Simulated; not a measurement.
# LaLu2N3: from a guess to a relaxed structure, part 3 of 3

The task: take a trial cell of LaLu2N3 to zero force and stress.

DFT PBE, scalar-relativistic, plane waves, PAW.

**5. Relaxation on the finer mesh**

The end of the coarse run is made exact in the group found at a tolerance of 0.06 Å and reduced to its primitive cell.

Contents of input.yaml:

```yaml
crystal:
  lattice:
    - [5.9365175421, 0.0, 0.0]
    - [-2.968258771, 5.1411750014, 0.0]
    - [0.0, 0.0, 3.0909509672]
  atoms:
    - { symbol: La, position: [0.0, 0.0, 0.0] }
    - { symbol: Lu, position: [0.3333333333, 0.6666666667, 0.0] }
    - { symbol: Lu, position: [0.6666666667, 0.3333333333, 0.0] }
    - { symbol: "N", position: [0.5, 0.0, 0.5] }
    - { symbol: "N", position: [0.5, 0.5, 0.5] }
    - { symbol: "N", position: [0.0, 0.5, 0.5] }
basis:
  ecutwfc: 420
kpoints:
  mp_grid: { grid: [6, 6, 12] }
hamiltonian:
  xc: pbe
scf:
  occupations: { method: gaussian, width: 0.1 }
output:
  forces: true
  stress: true
  eigenvalues: true
  write_density: true
  write_potential: true
  elf: true
  volumetric_format: npy
relax:
  adjacent_minimum: "off"
  f_tol: 0.01
  max_steps: 80
  cell: { stress_tol: 0.05 }
```

Run with:

```
$ dft run input.yaml --threads 1 --pin off --max-ram 2560MiB --backend cpu --events-out ev --progress --plain --runs-dir out
```

Standard output:

```text
Warning: RAYON_NUM_THREADS=1 ignored (pool sized by the plan → 1); use --threads N
Engine: dft, aarch64-unknown-linux-gnu
Pseudopotentials: kind: paw
Pseudopotential: La, paw, valence charge 11, recommended cutoff 420 eV (normal), La.paw
Pseudopotential: Lu, paw, valence charge 25, recommended cutoff 420 eV (normal), Lu.paw
Pseudopotential: N, paw, valence charge 5, recommended cutoff 420 eV (normal), N.paw
Functional definition: PBE
  parameter kappa = 0.804
  parameter beta = 0.06672455060314922
  exchange = pbe_x(kappa = kappa, mu = beta*pi^2/3)
  correlation = pbe_c(beta = beta)
Crystal: 6 atoms, lattice volume = 94.338 Å³
Basis set: ecut = 420 eV, 1811 PW (Γ), exchange–correlation on 80×80×48 points (8 copies of the dense FFT grid, shifted against one another)
Bands: 46, of which v1, the nominal top of the filled ones, is band 38 counted from 1 (37 counted from 0)
Symmetry: 24 space group operations
Space group: P6/mmm (ITA 191), of the structure as read, at distance tolerance 4.6e-5 Å
k-points: 49 of 432
Non-local potential: La, projectors of the file, l = 0: 3, l = 1: 2, l = 2: 2, l = 3: 3
Non-local potential: Lu, projectors of the file, l = 0: 3, l = 1: 2, l = 2: 2, l = 3: 3
Non-local potential: N, projectors of the file, l = 0: 2, l = 1: 2, l = 2: 1
PAW form: soft (Blöchl's): semilocal exchange-correlation on the pseudo side does not see the compensation charge
PAW one-centre angular grid: La, 590 points (default); XC on 64 Gauss nodes
PAW one-centre angular grid: Lu, 590 points (default); XC on 64 Gauss nodes
PAW one-centre angular grid: N, 110 points (default); XC on 64 Gauss nodes
Initial density: superposition of atomic densities (neutral atoms: chi_scale 0, normalization atom), corrected by the library's trained network
Initial wavefunctions: pseudopotential atomic-orbital guess
Functional: x = pbe(κ = 0.804, μ = 0.2195149727645171), c = pbe(β = 0.06672455060314922)
SCF iter   1: F=—  HF=-36871.584342 eV  |F-HF|=—  |Δ(HF+E_count)|=         —  Δρ=7.05e-3  dr2=5.02e-2  ethr=1.77e-3  ⟨swp⟩=6.1  Hψ=9792  notcnv=0
preconditioner: auto → Kerker (q_TF=auto, 2.632 Å⁻¹)  [metal: Δε(μ)=0.021 eV  Ē_g=9.717 eV  σ=0.100 eV  W_gap=0.12  n_scr=32 (ndim 8)  ℏωp=32.0 eV  f_vac=0.000  D(μ)=2.63/eV (n_scr^D=14)]
SCF iter   2: F=—  HF=-36871.572920 eV  |F-HF|=—  |Δ(HF+E_count)|=   1.14e-2  Δρ=4.04e-3  dr2=1.67e-2  ethr=6.61e-5  ⟨swp⟩=2.2  Hψ=4581  notcnv=0  defer=12
SCF iter   3: F=—  HF=-36871.571431 eV  |F-HF|=—  |Δ(HF+E_count)|=   1.49e-3  Δρ=2.81e-3  dr2=9.30e-3  ethr=2.20e-5  ⟨swp⟩=2.3  Hψ=4021  notcnv=0  defer=12
SCF iter   4: F=—  HF=-36871.569168 eV  |F-HF|=—  |Δ(HF+E_count)|=   2.26e-3  Δρ=1.32e-3  dr2=1.88e-3  ethr=1.22e-5  ⟨swp⟩=2.1  Hψ=4057  notcnv=0  defer=12
SCF iter   5: F=—  HF=-36871.568836 eV  |F-HF|=—  |Δ(HF+E_count)|=   3.32e-4  Δρ=6.95e-4  dr2=2.13e-4  ethr=2.47e-6  ⟨swp⟩=2.3  Hψ=4173  notcnv=0  defer=38
SCF iter   6: F=—  HF=-36871.568885 eV  |F-HF|=—  |Δ(HF+E_count)|=   4.90e-5  Δρ=1.53e-4  dr2=1.72e-5  ethr=2.81e-7  ⟨swp⟩=2.3  Hψ=4106  notcnv=0  defer=39
SCF iter   7: F=—  HF=-36871.568883 eV  |F-HF|=—  |Δ(HF+E_count)|=   2.57e-6  Δρ=7.80e-5  dr2=2.34e-6  ethr=2.26e-8  ⟨swp⟩=2.0  Hψ=3968  notcnv=0  defer=39
SCF iter   8: F=—  HF=-36871.568884 eV  |F-HF|=—  |Δ(HF+E_count)|=   1.39e-6  Δρ=2.30e-5  dr2=3.48e-7  ethr=3.07e-9  ⟨swp⟩=2.1  Hψ=3959  notcnv=0  defer=39
SCF iter   9: F=-36871.568884 eV  HF=-36871.568884 eV  |F-HF|=2.21e-9  |Δ(HF+E_count)|=   2.12e-8  Δρ=5.34e-6  dr2=3.07e-8  ethr=1.32e-10  ⟨swp⟩=18.5  Hψ=26472  notcnv=0
SCF 1 converged in 9 iterations: F = -36871.568884 eV  dr2 = 3.07e-8
relax step   1: F+E_penalty+E_count = -36871.56888398 eV  Δ(F+E_penalty+E_count) = +0.000e0 eV  max|allowed force component| = 2.544e-17 eV/Å  Δτ_max = 0.0000 Å  P = -0.039 GPa  Ω = 94.338 Å³  (9 SCF iters, dr2 threshold 1.00e-7 eV, accepted)
Crystal: 6 atoms, lattice volume = 94.232 Å³
Initial density: handed on by an earlier stage of this run
Initial wavefunctions: those handed on with the density
iter 1 solved again at ethr=1.41e-7 eV; its pass at ethr=3.10e-3 eV (dr2=1.07e-4 eV) is discarded
SCF iter   1: F=—  HF=-36871.568857 eV  |F-HF|=—  |Δ(HF+E_count)|=         —  Δρ=2.78e-4  dr2=9.59e-5  ethr=1.41e-7  ⟨swp⟩=3.0  Hψ=12778  notcnv=0
preconditioner: auto → Kerker (q_TF=auto, 2.632 Å⁻¹)  [metal: Δε(μ)=0.026 eV  Ē_g=9.793 eV  σ=0.100 eV  W_gap=0.14  n_scr=32 (ndim 8)  ℏωp=32.0 eV  f_vac=0.000  D(μ)=2.71/eV (n_scr^D=14)]
SCF iter   2: F=—  HF=-36871.568836 eV  |F-HF|=—  |Δ(HF+E_count)|=   2.03e-5  Δρ=1.60e-4  dr2=3.71e-5  ethr=1.26e-7  ⟨swp⟩=1.6  Hψ=2424  notcnv=0
SCF iter   3: F=—  HF=-36871.568831 eV  |F-HF|=—  |Δ(HF+E_count)|=   5.71e-6  Δρ=8.66e-5  dr2=9.06e-6  ethr=4.88e-8  ⟨swp⟩=2.0  Hψ=3977  notcnv=0
SCF iter   4: F=—  HF=-36871.568827 eV  |F-HF|=—  |Δ(HF+E_count)|=   3.52e-6  Δρ=4.76e-5  dr2=2.13e-6  ethr=1.19e-8  ⟨swp⟩=3.3  Hψ=5179  notcnv=0
SCF iter   5: F=—  HF=-36871.568826 eV  |F-HF|=—  |Δ(HF+E_count)|=   9.13e-7  Δρ=2.23e-5  dr2=3.49e-7  ethr=2.80e-9  ⟨swp⟩=2.5  Hψ=4474  notcnv=0
SCF iter   6: F=—  HF=-36871.568826 eV  |F-HF|=—  |Δ(HF+E_count)|=  2.33e-10  Δρ=5.60e-6  dr2=3.99e-8  ethr=4.59e-10  ⟨swp⟩=2.0  Hψ=3843  notcnv=0
SCF iter   7: F=-36871.568826 eV  HF=-36871.568826 eV  |F-HF|=1.24e-10  |Δ(HF+E_count)|=   6.07e-9  Δρ=2.22e-6  dr2=3.78e-9  ethr=4.07e-11  ⟨swp⟩=11.8  Hψ=20361  notcnv=0
SCF 2 converged in 7 iterations: F = -36871.568826 eV  dr2 = 3.78e-9
relax step   2: F+E_penalty+E_count = -36871.56882619 eV  Δ(F+E_penalty+E_count) = +5.780e-5 eV  max|allowed force component| = 3.161e-17 eV/Å  Δτ_max = 0.0000 Å  P = -0.013 GPa  Ω = 94.232 Å³  energy of the carried Pulay correction = +2.021e-4 eV  (7 SCF iters, dr2 threshold 3.09e-8 eV, rejected (line search))
Crystal: 6 atoms, lattice volume = 94.283 Å³
iter 1 solved again at ethr=7.13e-8 eV; its pass at ethr=3.10e-3 eV (dr2=5.42e-5 eV) is discarded
SCF iter   1: F=—  HF=-36871.569049 eV  |F-HF|=—  |Δ(HF+E_count)|=         —  Δρ=2.06e-4  dr2=4.96e-5  ethr=7.13e-8  ⟨swp⟩=3.0  Hψ=12724  notcnv=0
preconditioner: auto → Kerker (q_TF=auto, 2.632 Å⁻¹)  [metal: Δε(μ)=0.010 eV  Ē_g=9.776 eV  σ=0.100 eV  W_gap=0.05  n_scr=32 (ndim 8)  ℏωp=32.0 eV  f_vac=0.000  D(μ)=2.72/eV (n_scr^D=14)]
SCF iter   2: F=—  HF=-36871.569036 eV  |F-HF|=—  |Δ(HF+E_count)|=   1.30e-5  Δρ=1.23e-4  dr2=2.09e-5  ethr=6.52e-8  ⟨swp⟩=1.3  Hψ=2315  notcnv=0
SCF iter   3: F=—  HF=-36871.569032 eV  |F-HF|=—  |Δ(HF+E_count)|=   4.24e-6  Δρ=4.09e-5  dr2=2.51e-6  ethr=2.74e-8  ⟨swp⟩=2.0  Hψ=3973  notcnv=0
SCF iter   4: F=—  HF=-36871.569030 eV  |F-HF|=—  |Δ(HF+E_count)|=   1.15e-6  Δρ=2.05e-5  dr2=3.03e-7  ethr=3.30e-9  ⟨swp⟩=2.0  Hψ=3829  notcnv=0
SCF iter   5: F=—  HF=-36871.569030 eV  |F-HF|=—  |Δ(HF+E_count)|=   7.15e-9  Δρ=6.77e-6  dr2=4.81e-8  ethr=3.99e-10  ⟨swp⟩=2.2  Hψ=3972  notcnv=0
SCF iter   6: F=—  HF=-36871.569030 eV  |F-HF|=—  |Δ(HF+E_count)|=   5.54e-9  Δρ=4.50e-6  dr2=1.81e-8  ethr=6.33e-11  ⟨swp⟩=3.0  Hψ=4694  notcnv=0
SCF iter   7: F=—  HF=-36871.569030 eV  |F-HF|=—  |Δ(HF+E_count)|=   1.47e-8  Δρ=1.55e-6  dr2=1.91e-9  ethr=2.38e-11  ⟨swp⟩=2.6  Hψ=4336  notcnv=0
SCF iter   8: F=—  HF=-36871.569030 eV  |F-HF|=—  |Δ(HF+E_count)|=  6.04e-10  Δρ=4.38e-7  dr2=2.04e-10  ethr=2.52e-12  ⟨swp⟩=2.0  Hψ=4005  notcnv=0
SCF iter   9: F=-36871.569030 eV  HF=-36871.569030 eV  |F-HF|=7.28e-12  |Δ(HF+E_count)|=  5.82e-11  Δρ=8.05e-8  dr2=8.41e-12  ethr=1.00e-12  ⟨swp⟩=8.7  Hψ=15516  notcnv=0
SCF 3 converged in 9 iterations: F = -36871.569030 eV  dr2 = 8.41e-12
relax step   3: F+E_penalty+E_count = -36871.56903045 eV  Δ(F+E_penalty+E_count) = -1.465e-4 eV  max|allowed force component| = 3.238e-17 eV/Å  Δτ_max = 0.0000 Å  P = +0.005 GPa  Ω = 94.283 Å³  energy of the carried Pulay correction = +1.109e-4 eV  (9 SCF iters, accepted)
Initial wavefunctions: pseudopotential atomic-orbital guess (no wavefunctions were taken with the density)
iter 1 solved again at ethr=5.12e-7 eV; its pass at ethr=3.10e-3 eV (dr2=3.89e-4 eV) is discarded
SCF iter   1: F=—  HF=-36871.568877 eV  |F-HF|=—  |Δ(HF+E_count)|=         —  Δρ=7.91e-6  dr2=2.26e-8  ethr=5.12e-7  ⟨swp⟩=4.0  Hψ=17993  notcnv=0
eigensolver tolerance schedule: the retry pair's looser diagonalisation over-reported the residual by 17185.64 of it (diagonalisation noise at an unbounded share of the residual, at the tolerance the schedule requests for it); recorded, not acted on — ethr = c·dr2/N_el stays at c = 1.0e-1
preconditioner: auto → Kerker (q_TF=auto, 2.632 Å⁻¹)  [metal: Δε(μ)=0.010 eV  Ē_g=9.780 eV  σ=0.100 eV  W_gap=0.05  n_scr=32 (ndim 8)  ℏωp=32.0 eV  f_vac=0.000  D(μ)=2.72/eV (n_scr^D=14)]
SCF iter   2: F=—  HF=-36871.568871 eV  |F-HF|=—  |Δ(HF+E_count)|=   5.60e-6  Δρ=4.13e-6  dr2=9.58e-9  ethr=2.98e-11  ⟨swp⟩=4.7  Hψ=8377  notcnv=0
SCF iter   3: F=—  HF=-36871.568871 eV  |F-HF|=—  |Δ(HF+E_count)|=  3.64e-10  Δρ=2.34e-6  dr2=1.51e-9  ethr=1.26e-11  ⟨swp⟩=2.0  Hψ=3384  notcnv=0
SCF iter   4: F=—  HF=-36871.568871 eV  |F-HF|=—  |Δ(HF+E_count)|=   1.94e-9  Δρ=9.29e-7  dr2=3.00e-10  ethr=1.99e-12  ⟨swp⟩=2.0  Hψ=4032  notcnv=0
SCF iter   5: F=—  HF=-36871.568871 eV  |F-HF|=—  |Δ(HF+E_count)|=  3.49e-10  Δρ=3.56e-7  dr2=6.31e-11  ethr=1.00e-12  ⟨swp⟩=2.1  Hψ=4015  notcnv=0
SCF iter   6: F=-36871.568871 eV  HF=-36871.568871 eV  |F-HF|=1.46e-11  |Δ(HF+E_count)|=  9.46e-11  Δρ=1.31e-7  dr2=1.18e-11  ethr=1.00e-12  ⟨swp⟩=9.1  Hψ=15930  notcnv=0
SCF 4 converged in 6 iterations: F = -36871.568871 eV  dr2 = 1.18e-11
relax step   4: F+E_penalty+E_count = -36871.56887145 eV  Δ(F+E_penalty+E_count) = +1.590e-4 eV  max|allowed force component| = 3.161e-17 eV/Å  Δτ_max = 0.0000 Å  P = +0.004 GPa  Ω = 94.283 Å³  stress off target by 7.42e-3 GPa  SCF on the basis re-selected at this cell (its energy is not comparable with the rows above)  (6 SCF iters)
basis re-selected at this cell: Δ(F+E_penalty+E_count) = +1.590e-4 eV, ΔP = -0.002 GPa vs the last step (what re-selecting the basis moved, of the pressure what is left beyond the Pulay correction that the steps carried, after the strain that the cell walked since its last selection, with what the two solves' SCF thresholds leave and, on support functions, any second-order correction that the steps lacked; it is no measure of the basis error at this ecutwfc). This SCF's stress stands 7.42e-3 GPa from its target on what of the cell is left free (relax.cell.stress_tol is 5.00e-2 GPa) and its largest allowed force component is 3.16e-17 eV/Å (relax.f_tol is 1.00e-2 eV/Å): within both
SCF converged after 6 iterations
Free energy (F): -36871.568871 eV
Harris-Foulkes:  -36871.568871 eV  (|F-HF|=1.46e-11)
Internal energy: -36871.555263 eV  (E = F + TS)
E sigma→0 (E₀):  -36871.562067 eV
Entropy (-TS):   -0.013608 eV (-2.268 meV/atom)
Fermi energy:    14.425653 eV
--- Per-component energies (eV) ---
  E_band       = 218.967109
  E_kinetic    = 1427.552847
  E_local      = -15384.615603  (includes V_loc(G=0)·N_el)
  E_nonlocal   = 1379.340475
  E_hartree    = 6554.916633
  E_xc         = -761.307989
  E_vxc        = -900.462801  (∫ρ·V_xc dr)
  E_paw        = -20543.491091  (= ΣΔE_a)
  E_vpaw       = 587.318977  (= ΣTr[D̂ρ^β])
  E_aug_tail   = 0.000337  (compensation charges beyond the density's cutoff)
  E_ewald      = -9543.950873
  E_smearing   = -0.013608  (= −TS)
  E_closure    = 0.000000  (closes the sum)
  Σ components = -36871.568871   (vs F -36871.568871, Δ=0.00e0)
--- Forces (eV/Å), atoms counted from 1 ---
  atom   1  La    -0.00000000     0.00000000     0.00000000
  atom   2  Lu     0.00000000     0.00000000    -0.00000000
  atom   3  Lu    -0.00000000    -0.00000000     0.00000000
  atom   4  N      0.00000000     0.00000000     0.00000000
  atom   5  N     -0.00000000     0.00000000     0.00000000
  atom   6  N      0.00000000    -0.00000000     0.00000000
  max |Σ_I F_I| component: 4.63e-18 eV/Å
--- Stress (GPa, compression-positive) ---
        0.001623      -0.000000       0.000000
       -0.000000       0.001623       0.000000
        0.000000       0.000000       0.007420
  P = ⅓ Tr σ = 0.0036 GPa (0.036 kbar)
--- Band table (eV; the first three rows and the last of 49) ---
  k-point 0: bands = ["-39.6546", "-39.6341", "-19.1434", "-10.8057", "-10.8057", "-10.4819", "-10.4819", "-9.9712", "-9.8906", "-2.8438", "-2.8438", "-1.1687", "0.7578", "2.5550", "2.5550", "9.6760", "11.2123", "11.2123", "11.3335", "11.3631", "11.3631", "11.4280", "11.4833", "11.4949", "11.5081", "11.5287", "11.5287", "11.5638", "11.5638", "11.6356", "11.8138", "11.8138", "13.2480", "13.2480", "13.3806", "14.1685", "14.5921", "14.5921", "14.6015", "14.7663", "15.4431", "15.4431", "15.6439", "15.6439", "15.7632", "16.0883"]
  k-point 1: bands = ["-39.6515", "-39.6311", "-19.1146", "-10.7928", "-10.7928", "-10.4736", "-10.4736", "-10.0430", "-9.9515", "-2.8163", "-2.8163", "-1.4185", "0.8825", "2.5235", "2.5235", "9.8686", "11.1947", "11.1947", "11.3409", "11.3674", "11.3674", "11.4196", "11.4716", "11.4955", "11.5083", "11.5126", "11.5126", "11.5327", "11.5327", "11.6307", "11.8521", "11.8521", "13.1217", "13.1217", "13.4691", "14.1023", "14.2003", "14.4404", "14.4404", "15.4365", "15.4365", "15.5247", "15.6600", "15.6600", "15.7687", "16.1231"]
  k-point 2: bands = ["-39.6432", "-39.6230", "-19.0347", "-10.7572", "-10.7572", "-10.4510", "-10.4510", "-10.2334", "-10.1143", "-2.7401", "-2.7401", "-2.0449", "1.2167", "2.4363", "2.4363", "10.4041", "11.1194", "11.1194", "11.3553", "11.3609", "11.3822", "11.3822", "11.4354", "11.4354", "11.4611", "11.4970", "11.5088", "11.5436", "11.5436", "11.6196", "11.8752", "11.8752", "12.7005", "12.8171", "12.8171", "14.1393", "14.1393", "14.2937", "14.7998", "15.4253", "15.4253", "15.6897", "15.6897", "15.7820", "16.1147", "16.2407"]
  k-point 48: bands = ["-39.5993", "-39.5993", "-18.6848", "-10.8385", "-10.8385", "-10.6259", "-10.4849", "-10.4849", "-10.3249", "-4.1324", "-2.4151", "-2.4151", "2.0613", "2.3156", "2.3156", "10.7610", "10.7610", "11.2304", "11.3860", "11.3897", "11.3897", "11.4673", "11.4673", "11.5187", "11.5187", "11.5843", "11.5843", "11.5909", "11.6101", "11.6101", "11.6209", "11.8572", "11.9962", "11.9962", "12.3929", "12.7844", "13.3860", "13.3860", "15.3998", "15.3998", "15.6204", "15.6571", "15.8204", "16.0656", "16.1295", "16.1295"]
--- Relaxed structure (3 steps of the walk, 2 accepted, 1 SCFs on fresh bases) ---
  F+E_penalty+E_count = -36871.56887145 eV   max|allowed force component| = 3.161e-17 eV/Å   (the final SCF, on the basis selected at the relaxed cell)
  cell:  # Å, volume = 94.2829 Å³
    - [5.933998796365957, -2.885524582439167e-11, -6.278898996462439e-35]
    - [-2.9669993981579887, 5.138993703693628, 1.32688748529081e-35]
    - [-6.538435636245407e-35, -1.0897392727075678e-35, 3.0917730322085664]
  atoms:
    - { symbol: La, position: [5.2114470604900765e-37, 4.227357449589216e-37, -9.397681109113961e-37] }
    - { symbol: Lu, position: [0.3333333333333332, 0.6666666666666666, 9.668117975563266e-37] }
    - { symbol: Lu, position: [0.6666666666666666, 0.33333333333333326, 3.1776331807795306e-37] }
    - { symbol: N, position: [0.4999999999999999, 4.038967845334232e-28, 0.5] }
    - { symbol: N, position: [0.4999999999999999, 0.49999999999999994, 0.5] }
    - { symbol: N, position: [-2.7755575615628914e-17, 0.4999999999999999, 0.5] }
```

Run time: 63 s. Hardware: 1 thread of Arm Neoverse V2, shared host; peak memory 0.49 GiB.

Step by step:

| step | energy from step 1 (eV/cell) | largest force component (eV/Å) | pressure (GPa) | volume (Å³) |
| --- | --- | --- | --- | --- |
| 1 | 0.0000 | 0.0000 | -0.04 | 94.34 |
| 2 | 0.0001 | 0.0000 | -0.01 | 94.23 |
| 3 | -0.0001 | 0.0000 | 0.01 | 94.28 |
| 4 | 0.0000 | 0.0000 | 0.00 | 94.28 |

Step 1 is the start. Step 4 repeats the geometry before it on a plane-wave basis chosen anew for that cell, so its energy need not be comparable with the rows above. Step 2 was tried and not accepted.

|  | before | after | change |
| --- | --- | --- | --- |
| a (Å) | 5.937 | 5.934 | 0.0 % |
| b (Å) | 5.937 | 5.934 | 0.0 % |
| c (Å) | 3.091 | 3.092 | 0.0 % |
| volume (Å³/atom) | 15.72 | 15.71 | -0.1 % |
| shortest distance (Å) | 2.308 | 2.307 | 0.0 % |
| space group (0.01 Å) | P6/mmm | P6/mmm | same |

Forces and stress were held to the start's 24 operations: a distortion of lower symmetry was not tested.

Density in a lattice plane of the grid's cell (edges 5.93 and 5.93 Å, at 0.000 of the third edge), which holds La and Lu.

Ten even steps from ' ' (0.08 e/Å³) to '@' (42.27 e/Å³):
```
                                                
                                                
                                                
                                                
              ..----::..                        
            ..==%%##--..                        
            --##@@**::                          
          ..--++==::                            
            ......                              
                                                
                                ......          
                              ::==++--..        
                            ::**@@##--          
                          ..--##%%==..          
                          ..::----..            
                                                
                                                
                                                
                                                
                                                
```
Columns run along the first of these edges and rows up along the second, over one cell in 24 and 20 even steps from the bottom left corner. Atoms in the plane (fractional): La at (0.00, 0.00), Lu at (0.33, 0.67), Lu at (0.67, 0.33).

ELF in the same plane.

Values, 12 rows by 12 columns:
```
0.56 0.83 0.35 0.08 0.08 0.08 0.08 0.08 0.08 0.35 0.85 0.61
0.83 0.35 0.05 0.06 0.31 0.50 0.31 0.06 0.05 0.35 0.82 0.85
0.17 0.08 0.06 0.58 0.85 0.86 0.61 0.07 0.08 0.15 0.35 0.35
0.15 0.08 0.31 0.85 0.79 0.86 0.31 0.08 0.15 0.08 0.05 0.08
0.15 0.08 0.50 0.86 0.86 0.49 0.08 0.14 0.08 0.07 0.06 0.08
0.13 0.08 0.31 0.61 0.31 0.08 0.13 0.08 0.31 0.61 0.31 0.08
0.15 0.08 0.06 0.07 0.08 0.14 0.08 0.49 0.86 0.86 0.50 0.08
0.15 0.08 0.05 0.08 0.15 0.08 0.31 0.86 0.79 0.85 0.31 0.08
0.17 0.35 0.35 0.15 0.08 0.07 0.61 0.86 0.85 0.58 0.06 0.08
0.83 0.85 0.82 0.35 0.05 0.06 0.31 0.50 0.31 0.06 0.05 0.35
0.56 0.61 0.85 0.35 0.08 0.08 0.08 0.08 0.08 0.08 0.35 0.83
0.03 0.56 0.83 0.17 0.15 0.15 0.13 0.15 0.15 0.17 0.83 0.56
```
Columns run along the first of these edges and rows up along the second, over one cell in 12 and 12 even steps from the bottom left corner. Atoms in the plane (fractional): La at (0.00, 0.00), Lu at (0.33, 0.67), Lu at (0.67, 0.33).

Both are smooth fields of the valence electrons: close to the nuclei they are not physical.

The highest ELF values outside the cores: 0.86 beside N, off the lines to its neighbours, 0.7 Å from N.

**6. Outcome**

What follows sums up all 3 parts. Changes of volume or cell count from the first structure of part 1.

```
                                                              quantity                                                                       value
                                symmetry at the end (tolerance 0.05 Å)                                                space group P6/mmm (No. 191)
                                                     conventional cell  a = 5.934 Å, b = 5.934 Å, c = 3.092 Å, α = 90.00°, β = 90.00°, γ = 120.00°
                                                                volume                                                               15.71 Å³/atom
energy over the elements (uncorrected; H, N, O, F and Cl as molecules)                                                               -0.76 eV/atom
                                                       gap on the mesh                                                                none (metal)
```

The space group P6/mmm (No. 191) is kept, and the volume per atom shrinks by 15.4 % from the first guess. It lies below the elements, which doesn't yet make it stable: competing phases were not computed in this session. No finished test with a distortion of lower symmetry is shown, so the end may be a saddle point. Spin-orbit coupling is left out for La, Lu.
